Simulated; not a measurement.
# Ta2Ag: one candidate structure, part 2 of 3

Where does Ta2Ag go from the start given, cubic Laves (C15) type (Fd-3m, No. 227)?

DFT PBE, scalar-relativistic, plane waves, PAW. The steps go on from the part before.

## (4) Full relaxation

Contents of input.yaml:

```yaml
crystal:
  lattice:
    - [0.0, 3.8684229297, 3.8684229297]
    - [3.8684229297, 0.0, 3.8684229297]
    - [3.8684229297, 3.8684229297, 0.0]
  atoms:
    - { symbol: Ta, position: [0.125, 0.125, 0.125] }
    - { symbol: Ta, position: [0.625, 0.125, 0.125] }
    - { symbol: Ta, position: [0.125, 0.125, 0.625] }
    - { symbol: Ta, position: [0.125, 0.625, 0.125] }
    - { symbol: Ag, position: [0.5, 0.5, 0.5] }
    - { symbol: Ag, position: [0.75, 0.75, 0.75] }
basis:
  ecutwfc: 420
kpoints:
  mp_grid: { grid: [8, 8, 8] }
hamiltonian:
  xc: pbe
scf:
  occupations: { method: gaussian, width: 0.1 }
output:
  forces: true
  stress: true
  eigenvalues: true
relax:
  adjacent_minimum: "off"
  f_tol: 0.01
  max_steps: 80
  cell: { stress_tol: 0.05 }
```

Run with:

```sh
$ dft run input.yaml --threads 1 --pin off --max-ram 2560MiB --backend cpu --events-out ev --progress --plain --runs-dir out
```

Standard output:

```text
Warning: RAYON_NUM_THREADS=1 ignored (pool sized by the plan → 1); use --threads N
Engine: dft, x86_64-unknown-linux-gnu
Pseudopotentials: kind: paw
Pseudopotential: Ta, paw, valence charge 13, recommended cutoff 420 eV (normal), Ta.paw
Pseudopotential: Ag, paw, valence charge 19, recommended cutoff 420 eV (normal), Ag.paw
Functional definition: PBE
  parameter kappa = 0.804
  parameter beta = 0.06672455060314922
  exchange = pbe_x(kappa = kappa, mu = beta*pi^2/3)
  correlation = pbe_c(beta = beta)
Crystal: 6 atoms, lattice volume = 115.780 Å³
Basis set: ecut = 420 eV, 2229 PW (Γ), exchange–correlation on 80×80×80 points (8 copies of the dense FFT grid, shifted against one another)
Bands: 54, of which v1, the nominal top of the filled ones, is band 45 counted from 1 (44 counted from 0)
Symmetry: 48 space group operations
Space group: Fd-3m (ITA 227), of the structure as read, at distance tolerance 4.9e-5 Å
k-points: 29 of 512
Non-local potential: Ta, projectors of the file, l = 0: 3, l = 1: 2, l = 2: 2, l = 3: 1
Non-local potential: Ag, projectors of the file, l = 0: 3, l = 1: 2, l = 2: 2, l = 3: 1
PAW form: soft (Blöchl's): semilocal exchange-correlation on the pseudo side does not see the compensation charge
PAW one-centre angular grid: Ta, 590 points (default); XC on 64 Gauss nodes
PAW one-centre angular grid: Ag, 590 points (default); XC on 64 Gauss nodes
Initial density: superposition of atomic densities (neutral atoms: chi_scale 0, normalization atom), corrected by the library's trained network
Initial wavefunctions: pseudopotential atomic-orbital guess
Functional: x = pbe(κ = 0.804, μ = 0.2195149727645171), c = pbe(β = 0.06672455060314922)
SCF iter   1: F=—  HF=-54906.737342 eV  |F-HF|=—  |Δ(HF+E_count)|=         —  Δρ=3.86e-3  dr2=2.16e-2  ethr=1.77e-3  ⟨swp⟩=4.7  Hψ=4955  notcnv=0
preconditioner: auto → Kerker (q_TF=auto, 2.616 Å⁻¹)  [metal: Δε(μ)=0.059 eV  Ē_g=5.368 eV  σ=0.100 eV  W_gap=0.32  n_scr=26 (ndim 8)  ℏωp=22.4 eV  f_vac=0.000  D(μ)=4.19/eV (n_scr^D=26)]
SCF iter   2: F=—  HF=-54906.736371 eV  |F-HF|=—  |Δ(HF+E_count)|=   9.71e-4  Δρ=1.86e-3  dr2=3.57e-3  ethr=2.40e-5  ⟨swp⟩=2.0  Hψ=2211  notcnv=0
SCF iter   3: F=—  HF=-54906.736278 eV  |F-HF|=—  |Δ(HF+E_count)|=   9.32e-5  Δρ=7.65e-4  dr2=7.22e-4  ethr=3.97e-6  ⟨swp⟩=1.5  Hψ=1509  notcnv=0
SCF iter   4: F=—  HF=-54906.736256 eV  |F-HF|=—  |Δ(HF+E_count)|=   2.19e-5  Δρ=1.45e-4  dr2=1.95e-5  ethr=8.02e-7  ⟨swp⟩=2.0  Hψ=2025  notcnv=0
SCF iter   5: F=—  HF=-54906.736254 eV  |F-HF|=—  |Δ(HF+E_count)|=   2.07e-6  Δρ=4.93e-5  dr2=3.47e-6  ethr=2.17e-8  ⟨swp⟩=2.0  Hψ=1886  notcnv=0
SCF iter   6: F=-54906.736254 eV  HF=-54906.736254 eV  |F-HF|=8.44e-10  |Δ(HF+E_count)|=   3.43e-7  Δρ=7.28e-6  dr2=5.58e-8  ethr=1.11e-10  ⟨swp⟩=8.1  Hψ=6494  notcnv=0
SCF 1 converged in 6 iterations: F = -54906.736254 eV  dr2 = 5.58e-8
relax step   1: F+E_penalty+E_count = -54906.73625356 eV  Δ(F+E_penalty+E_count) = +0.000e0 eV  max|allowed force component| = 2.082e-17 eV/Å  Δτ_max = 0.0000 Å  P = -0.519 GPa  Ω = 115.780 Å³  (6 SCF iters, dr2 threshold 1.00e-7 eV, accepted)
Crystal: 6 atoms, lattice volume = 114.737 Å³
Initial density: handed on by an earlier stage of this run
Initial wavefunctions: those handed on with the density
iter 1 solved again at ethr=1.51e-5 eV; its pass at ethr=3.10e-3 eV (dr2=1.36e-2 eV) is discarded
SCF iter   1: F=—  HF=-54906.738796 eV  |F-HF|=—  |Δ(HF+E_count)|=         —  Δρ=2.20e-3  dr2=1.39e-2  ethr=1.51e-5  ⟨swp⟩=2.1  Hψ=6540  notcnv=0
preconditioner: auto → Kerker (q_TF=auto, 2.620 Å⁻¹)  [metal: Δε(μ)=0.054 eV  Ē_g=5.420 eV  σ=0.100 eV  W_gap=0.30  n_scr=26 (ndim 8)  ℏωp=22.5 eV  f_vac=0.000  D(μ)=4.30/eV (n_scr^D=26)]
SCF iter   2: F=—  HF=-54906.736557 eV  |F-HF|=—  |Δ(HF+E_count)|=   2.24e-3  Δρ=7.44e-4  dr2=1.60e-3  ethr=1.51e-5  ⟨swp⟩=2.0  Hψ=1945  notcnv=0
SCF iter   3: F=—  HF=-54906.736218 eV  |F-HF|=—  |Δ(HF+E_count)|=   3.40e-4  Δρ=3.48e-4  dr2=4.62e-4  ethr=1.78e-6  ⟨swp⟩=1.8  Hψ=1852  notcnv=0
SCF iter   4: F=—  HF=-54906.736088 eV  |F-HF|=—  |Δ(HF+E_count)|=   1.30e-4  Δρ=1.16e-4  dr2=1.31e-5  ethr=5.14e-7  ⟨swp⟩=2.0  Hψ=2149  notcnv=0
SCF iter   5: F=—  HF=-54906.736085 eV  |F-HF|=—  |Δ(HF+E_count)|=   2.82e-6  Δρ=4.21e-5  dr2=2.07e-6  ethr=1.46e-8  ⟨swp⟩=2.0  Hψ=2756  notcnv=0
SCF iter   6: F=-54906.736085 eV  HF=-54906.736085 eV  |F-HF|=1.04e-9  |Δ(HF+E_count)|=   2.90e-7  Δρ=4.18e-6  dr2=2.24e-8  ethr=6.67e-10  ⟨swp⟩=5.6  Hψ=5730  notcnv=0
SCF 2 converged in 6 iterations: F = -54906.736085 eV  dr2 = 2.24e-8
relax step   2: F+E_penalty+E_count = -54906.73608470 eV  Δ(F+E_penalty+E_count) = +1.689e-4 eV  max|allowed force component| = 4.163e-17 eV/Å  Δτ_max = 0.0000 Å  P = +0.688 GPa  Ω = 114.737 Å³  energy of the carried Pulay correction = +3.544e-4 eV  (6 SCF iters, dr2 threshold 6.00e-7 eV, rejected (line search))
Crystal: 6 atoms, lattice volume = 115.329 Å³
iter 1 solved again at ethr=4.84e-6 eV; its pass at ethr=3.10e-3 eV (dr2=4.36e-3 eV) is discarded
SCF iter   1: F=—  HF=-54906.738024 eV  |F-HF|=—  |Δ(HF+E_count)|=         —  Δρ=1.24e-3  dr2=4.49e-3  ethr=4.84e-6  ⟨swp⟩=2.2  Hψ=6489  notcnv=0
preconditioner: auto → Kerker (q_TF=auto, 2.618 Å⁻¹)  [metal: Δε(μ)=0.058 eV  Ē_g=5.449 eV  σ=0.100 eV  W_gap=0.32  n_scr=26 (ndim 8)  ℏωp=22.4 eV  f_vac=0.000  D(μ)=4.50/eV (n_scr^D=26)]
SCF iter   2: F=—  HF=-54906.737434 eV  |F-HF|=—  |Δ(HF+E_count)|=   5.90e-4  Δρ=5.25e-4  dr2=1.18e-3  ethr=4.84e-6  ⟨swp⟩=1.1  Hψ=1572  notcnv=0
SCF iter   3: F=—  HF=-54906.737179 eV  |F-HF|=—  |Δ(HF+E_count)|=   2.56e-4  Δρ=1.82e-4  dr2=1.43e-4  ethr=1.31e-6  ⟨swp⟩=2.0  Hψ=1784  notcnv=0
SCF iter   4: F=—  HF=-54906.737142 eV  |F-HF|=—  |Δ(HF+E_count)|=   3.70e-5  Δρ=5.94e-5  dr2=3.43e-6  ethr=1.58e-7  ⟨swp⟩=2.0  Hψ=2132  notcnv=0
SCF iter   5: F=—  HF=-54906.737142 eV  |F-HF|=—  |Δ(HF+E_count)|=   6.04e-7  Δρ=1.25e-5  dr2=1.42e-7  ethr=3.81e-9  ⟨swp⟩=2.0  Hψ=2840  notcnv=0
SCF iter   6: F=—  HF=-54906.737142 eV  |F-HF|=—  |Δ(HF+E_count)|=   3.43e-9  Δρ=1.87e-6  dr2=5.54e-9  ethr=1.58e-10  ⟨swp⟩=2.3  Hψ=2280  notcnv=0
SCF iter   7: F=—  HF=-54906.737142 eV  |F-HF|=—  |Δ(HF+E_count)|=  4.22e-10  Δρ=6.03e-7  dr2=5.05e-10  ethr=6.15e-12  ⟨swp⟩=2.0  Hψ=2165  notcnv=0
SCF iter   8: F=-54906.737142 eV  HF=-54906.737142 eV  |F-HF|=0.00e0  |Δ(HF+E_count)|=  5.82e-11  Δρ=8.14e-8  dr2=6.59e-12  ethr=1.00e-12  ⟨swp⟩=4.7  Hψ=4988  notcnv=0
SCF 3 converged in 8 iterations: F = -54906.737142 eV  dr2 = 6.59e-12
relax step   3: F+E_penalty+E_count = -54906.73714230 eV  Δ(F+E_penalty+E_count) = -8.887e-4 eV  max|allowed force component| = 6.072e-17 eV/Å  Δτ_max = 0.0000 Å  P = -0.004 GPa  Ω = 115.329 Å³  energy of the carried Pulay correction = +1.527e-4 eV  (8 SCF iters, accepted)
Initial wavefunctions: pseudopotential atomic-orbital guess (no wavefunctions were taken with the density)
iter 1 solved again at ethr=1.64e-7 eV; its pass at ethr=3.10e-3 eV (dr2=1.47e-4 eV) is discarded
SCF iter   1: F=—  HF=-54906.736995 eV  |F-HF|=—  |Δ(HF+E_count)|=         —  Δρ=8.22e-6  dr2=1.25e-8  ethr=1.64e-7  ⟨swp⟩=3.1  Hψ=8630  notcnv=0
eigensolver tolerance schedule: the retry pair's looser diagonalisation over-reported the residual by 11824.32 of it (diagonalisation noise at 1.66 of the residual, at the tolerance the schedule requests for it); recorded, not acted on — ethr = c·dr2/N_el stays at c = 1.0e-1
preconditioner: auto → Kerker (q_TF=auto, 2.618 Å⁻¹)  [metal: Δε(μ)=0.057 eV  Ē_g=5.429 eV  σ=0.100 eV  W_gap=0.31  n_scr=26 (ndim 8)  ℏωp=22.4 eV  f_vac=0.000  D(μ)=4.40/eV (n_scr^D=26)]
SCF iter   2: F=—  HF=-54906.736992 eV  |F-HF|=—  |Δ(HF+E_count)|=   3.27e-6  Δρ=4.21e-6  dr2=2.93e-9  ethr=1.38e-11  ⟨swp⟩=3.1  Hψ=3414  notcnv=0
SCF iter   3: F=—  HF=-54906.736992 eV  |F-HF|=—  |Δ(HF+E_count)|=   2.74e-9  Δρ=8.19e-7  dr2=1.21e-10  ethr=3.25e-12  ⟨swp⟩=2.7  Hψ=2838  notcnv=0
SCF iter   4: F=-54906.736992 eV  HF=-54906.736992 eV  |F-HF|=1.46e-11  |Δ(HF+E_count)|=  8.73e-11  Δρ=8.94e-8  dr2=5.43e-12  ethr=1.00e-12  ⟨swp⟩=5.3  Hψ=5301  notcnv=0
SCF 4 converged in 4 iterations: F = -54906.736992 eV  dr2 = 5.43e-12
relax step   4: F+E_penalty+E_count = -54906.73699199 eV  Δ(F+E_penalty+E_count) = +1.503e-4 eV  max|allowed force component| = 5.011e-17 eV/Å  Δτ_max = 0.0000 Å  P = -0.004 GPa  Ω = 115.329 Å³  stress off target by 4.35e-3 GPa  SCF on the basis re-selected at this cell (its energy is not comparable with the rows above)  (4 SCF iters)
basis re-selected at this cell: Δ(F+E_penalty+E_count) = +1.503e-4 eV, ΔP = -0.001 GPa vs the last step (what re-selecting the basis moved, of the pressure what is left beyond the Pulay correction that the steps carried, after the strain that the cell walked since its last selection, with what the two solves' SCF thresholds leave and, on support functions, any second-order correction that the steps lacked; it is no measure of the basis error at this ecutwfc). This SCF's stress stands 4.35e-3 GPa from its target on what of the cell is left free (relax.cell.stress_tol is 5.00e-2 GPa) and its largest allowed force component is 5.01e-17 eV/Å (relax.f_tol is 1.00e-2 eV/Å): within both
SCF converged after 4 iterations
Free energy (F): -54906.736992 eV
Harris-Foulkes:  -54906.736992 eV  (|F-HF|=1.46e-11)
Internal energy: -54906.714984 eV  (E = F + TS)
E sigma→0 (E₀):  -54906.725988 eV
Entropy (-TS):   -0.022008 eV (-3.668 meV/atom)
Fermi energy:    16.797692 eV
--- Per-component energies (eV) ---
  E_band       = -1023.662370
  E_kinetic    = 2513.832519
  E_local      = -7452.112128  (includes V_loc(G=0)·N_el)
  E_nonlocal   = 221.158619
  E_hartree    = 3123.121943
  E_xc         = -1241.333593
  E_vxc        = -1283.092755  (∫ρ·V_xc dr)
  E_paw        = -41387.885405  (= ΣΔE_a)
  E_vpaw       = -1269.693694  (= ΣTr[D̂ρ^β])
  E_aug_tail   = 0.001300  (compensation charges beyond the density's cutoff)
  E_ewald      = -10683.498238
  E_smearing   = -0.022008  (= −TS)
  E_closure    = 0.000000  (closes the sum)
  Σ components = -54906.736992   (vs F -54906.736992, Δ=0.00e0)
--- Forces (eV/Å), atoms counted from 1 ---
  atom   1  Ta     0.00000000    -0.00000000     0.00000000
  atom   2  Ta     0.00000000    -0.00000000     0.00000000
  atom   3  Ta     0.00000000    -0.00000000     0.00000000
  atom   4  Ta     0.00000000    -0.00000000     0.00000000
  atom   5  Ag     0.00000000     0.00000000     0.00000000
  atom   6  Ag     0.00000000    -0.00000000    -0.00000000
  max |Σ_I F_I| component: 1.16e-17 eV/Å
--- Stress (GPa, compression-positive) ---
       -0.004346       0.000000      -0.000000
        0.000000      -0.004346       0.000000
       -0.000000       0.000000      -0.004346
  P = ⅓ Tr σ = -0.0043 GPa (-0.043 kbar)
--- Band table (eV; the first three rows and the last of 29) ---
  k-point 0: bands = ["-75.3753", "-75.3743", "-50.7549", "-50.5772", "-50.5772", "-50.5772", "-38.8234", "-38.8234", "-38.8234", "-38.8161", "-38.8161", "-38.8161", "-18.3933", "-17.7077", "-17.7077", "-17.7077", "-17.4968", "-17.4968", "-16.8431", "-16.8431", "-16.8431", "-16.4683", "-16.4683", "-16.4683", "9.0307", "11.6279", "11.7221", "11.7221", "11.7221", "11.9860", "11.9860", "12.4567", "12.4567", "12.4567", "12.5306", "12.5306", "13.6590", "13.6590", "13.6590", "14.6018", "14.6018", "14.6018", "15.4152", "15.4152", "18.5326", "19.2311", "19.2311", "19.2311", "20.3157", "20.3157", "20.3157", "20.4975", "20.4975", "20.4975"]
  k-point 1: bands = ["-75.3753", "-75.3743", "-50.7500", "-50.5823", "-50.5772", "-50.5772", "-38.8234", "-38.8234", "-38.8233", "-38.8162", "-38.8160", "-38.8160", "-18.3512", "-17.6953", "-17.6886", "-17.6886", "-17.4867", "-17.4867", "-16.8676", "-16.8676", "-16.8431", "-16.5362", "-16.4774", "-16.4774", "9.2035", "11.6982", "11.6982", "11.7177", "11.8049", "12.0352", "12.0352", "12.3207", "12.4047", "12.4047", "12.5443", "12.5443", "13.7340", "13.8136", "13.8136", "14.4863", "14.6951", "14.6951", "15.4737", "15.4737", "18.5550", "18.6878", "18.8676", "18.8676", "20.1316", "20.1316", "20.2726", "20.4245", "20.5252", "20.5252"]
  k-point 2: bands = ["-75.3752", "-75.3744", "-50.7366", "-50.5961", "-50.5772", "-50.5772", "-38.8236", "-38.8236", "-38.8230", "-38.8164", "-38.8158", "-38.8158", "-18.2442", "-17.6470", "-17.6465", "-17.6465", "-17.4454", "-17.4454", "-16.9423", "-16.9423", "-16.8430", "-16.7234", "-16.4964", "-16.4964", "9.6893", "11.6814", "11.6814", "11.7653", "11.8807", "12.1011", "12.1011", "12.3331", "12.3331", "12.4059", "12.5416", "12.5416", "13.7633", "14.2034", "14.2034", "14.2598", "14.9241", "14.9241", "15.7200", "15.7200", "17.5080", "18.1611", "18.1611", "18.4262", "19.5532", "19.5532", "20.1725", "20.4262", "20.5363", "20.5363"]
  k-point 28: bands = ["-75.3748", "-75.3748", "-50.6667", "-50.6667", "-50.5772", "-50.5772", "-38.8244", "-38.8244", "-38.8197", "-38.8197", "-38.8150", "-38.8150", "-17.7282", "-17.7282", "-17.5082", "-17.5082", "-17.2475", "-17.2475", "-17.2333", "-17.2333", "-16.9755", "-16.9755", "-16.6284", "-16.6284", "11.4310", "11.4310", "11.8340", "11.8340", "12.0701", "12.0701", "12.1043", "12.1043", "12.7041", "12.7041", "13.2511", "13.2511", "13.2681", "13.2681", "15.2135", "15.2135", "15.3411", "15.3411", "15.7506", "15.7506", "16.8844", "16.8844", "17.0134", "17.0134", "18.2892", "18.2892", "18.7995", "18.7995", "19.7304", "19.7304"]
--- Relaxed structure (3 steps of the walk, 2 accepted, 1 SCFs on fresh bases) ---
  F+E_penalty+E_count = -54906.73699199 eV   max|allowed force component| = 5.011e-17 eV/Å   (the final SCF, on the basis selected at the relaxed cell)
  cell:  # Å, volume = 115.3291 Å³
    - [3.1049923325457507e-35, 3.8633998661160436, 3.8633998661160436]
    - [3.8633998661160436, 5.09537203289559e-35, 3.8633998661160436]
    - [3.8633998661160436, 3.8633998661160436, -1.9903797003498395e-35]
  atoms:
    - { symbol: Ta, position: [0.125, 0.125, 0.125] }
    - { symbol: Ta, position: [0.625, 0.125, 0.125] }
    - { symbol: Ta, position: [0.125, 0.125, 0.625] }
    - { symbol: Ta, position: [0.125, 0.625, 0.125] }
    - { symbol: Ag, position: [0.5, 0.5, 0.5] }
    - { symbol: Ag, position: [0.75, 0.75, 0.75] }
```

It took 29 s on 1 thread of Intel Xeon Platinum 8488C (Sapphire Rapids), shared host; peak memory 0.52 GiB.

Relaxation path:

| step | E - E(step 1) (eV/cell) | largest force component (eV/Å) | pressure (GPa) | volume (Å³) |
| --- | --- | --- | --- | --- |
| 1 | 0.0000 | 0.0000 | -0.52 | 115.78 |
| 2 | 0.0002 | 0.0000 | 0.69 | 114.74 |
| 3 | -0.0009 | 0.0000 | 0.00 | 115.33 |
| 4 | -0.0007 | 0.0000 | 0.00 | 115.33 |

Step 1 is the start. Step 4 repeats the geometry before it on a plane-wave basis chosen anew for that cell, so its energy need not be comparable with the rows above. Step 2 was tried and not accepted.

Lengths and angles in the start's conventional setting:

|  | before | after | change |
| --- | --- | --- | --- |
| a (Å) | 7.737 | 7.727 | -0.1 % |
| b (Å) | 7.737 | 7.727 | -0.1 % |
| c (Å) | 7.737 | 7.727 | -0.1 % |
| volume (Å³/atom) | 19.30 | 19.22 | -0.4 % |
| shortest distance (Å) | 2.735 | 2.732 | -0.1 % |
| space group (0.01 Å) | Fd-3m | Fd-3m | same |

The run keeps the 48 symmetry operations of the start, so it could not have lowered the symmetry.

## (5) Variant: pseudopotentials.kind nc, pseudopotentials.accuracy standard

input.yaml: that of step 4 with these lines changed.

```diff
@@ -18,2 +18,3 @@
   xc: pbe
+  pseudopotentials: { kind: nc, accuracy: standard }
 scf:
@@ -22,4 +23,4 @@
   forces: true
+  eigenvalues: true
   stress: true
-  eigenvalues: true
 relax:
```

Run with:

```sh
$ dft run input.yaml --threads 1 --pin off --max-ram 2560MiB --backend cpu --events-out ev --progress --plain --runs-dir out
```

Standard output (excerpt; [...] marks lines left out):

```text
Warning: basis.ecutwfc = 420 eV is below the records' recommended 1115.666836 eV, and the density's cutoff is lower with it unless basis.ecutrho_ratio is high enough to keep the records' density cutoff: compare with a run at a higher cutoff
Warning: RAYON_NUM_THREADS=1 ignored (pool sized by the plan → 1); use --threads N
[...]
Pseudopotentials: kind: nc
Pseudopotential: Ta, nc, valence charge 13, recommended cutoff 789.130201 eV (normal), Ta.nc.paw (PseudoDojo's, or run here from an input of PseudoDojo's; its table is named by hamiltonian.pseudopotentials.accuracy)
[...]
  F+E_penalty+E_count = -15455.69321000 eV   max|allowed force component| = 1.335e-17 eV/Å   (the final SCF, on the basis selected at the relaxed cell)
  cell:  # Å, volume = 113.6210 Å³
    - [3.5357104953787466e-33, 3.8442313552391654, 3.8442313552391654]
    - [3.8442313552391654, 3.625277590539908e-33, 3.8442313552391654]
    - [3.8442313552391654, 3.8442313552391654, 1.598672975320991e-33]
  atoms:
    - { symbol: Ta, position: [0.125, 0.125, 0.125] }
    - { symbol: Ta, position: [0.625, 0.125, 0.125] }
    - { symbol: Ta, position: [0.125, 0.125, 0.625] }
    - { symbol: Ta, position: [0.125, 0.625, 0.125] }
    - { symbol: Ag, position: [0.5, 0.5, 0.5] }
    - { symbol: Ag, position: [0.75, 0.75, 0.75] }
```

Run time: 2.3 min. Hardware: 1 thread of Intel Xeon Platinum 8488C (Sapphire Rapids), shared host; peak memory 0.44 GiB.

| run | ending | energy change | pressure (GPa) | gap (eV) | force (eV/Å) | cycles | time |
| --- | --- | --- | --- | --- | --- | --- | --- |
| step 4 | converged | - | 0.0 | 0.00 | 0.00 | - | 29 s |
| variant | converged | not comparable | 0.0 | 0.00 | 0.00 | - | 2.3 min |

A change of potentials puts the total energy on another scale; the final volume goes from 115.33 to 113.62 Å³. The cutoff is far under what these potentials recommend, so these values carry a basis error that can be large. Cost: 2.3 min against 29 s.

## (6) Stability test: the unmoved cell on a coarse mesh

input.yaml: that of step 4 with these lines changed.

```diff
@@ -2,5 +2,5 @@
   lattice:
-    - [0.0, 3.8684229297, 3.8684229297]
-    - [3.8684229297, 0.0, 3.8684229297]
-    - [3.8684229297, 3.8684229297, 0.0]
+    - [0.0, 3.8633998661, 3.8633998661]
+    - [3.8633998661, 0.0, 3.8633998661]
+    - [3.8633998661, 3.8633998661, 0.0]
   atoms:
@@ -15,3 +15,3 @@
 kpoints:
-  mp_grid: { grid: [8, 8, 8] }
+  mp_grid: { grid: [6, 6, 6] }
 hamiltonian:
@@ -24,6 +24 @@
   eigenvalues: true
-relax:
-  adjacent_minimum: "off"
-  f_tol: 0.01
-  max_steps: 80
-  cell: { stress_tol: 0.05 }
```

Run with:

```sh
$ dft run input.yaml --threads 1 --pin off --max-ram 2560MiB --backend cpu --events-out ev --progress --plain --runs-dir out
```

Standard output (excerpt; [...] marks lines left out):

```text
[...]
SCF converged after 6 iterations
Free energy (F): -54906.716722 eV
[...]
E sigma→0 (E₀):  -54906.704566 eV
Entropy (-TS):   -0.024312 eV (-4.052 meV/atom)
Fermi energy:    16.796034 eV
[...]
--- Forces (eV/Å), atoms counted from 1 ---
  atom   1  Ta     0.00000000    -0.00000000     0.00000000
  atom   2  Ta     0.00000000     0.00000000    -0.00000000
  atom   3  Ta     0.00000000     0.00000000    -0.00000000
  atom   4  Ta     0.00000000    -0.00000000    -0.00000000
  atom   5  Ag    -0.00000000    -0.00000000    -0.00000000
  atom   6  Ag    -0.00000000     0.00000000     0.00000000
[...]
--- Stress (GPa, compression-positive) ---
        0.149640       0.000000      -0.000000
       -0.000000       0.149640      -0.000000
        0.000000      -0.000000       0.149640
  P = ⅓ Tr σ = 0.1496 GPa (1.496 kbar)
--- Band table (eV; the first three rows and the last of 16) ---
[...]
```

It took 5 s on 1 thread of Intel Xeon Platinum 8488C (Sapphire Rapids), shared host; peak memory 0.46 GiB.

(Continued in part 3 of 3.)
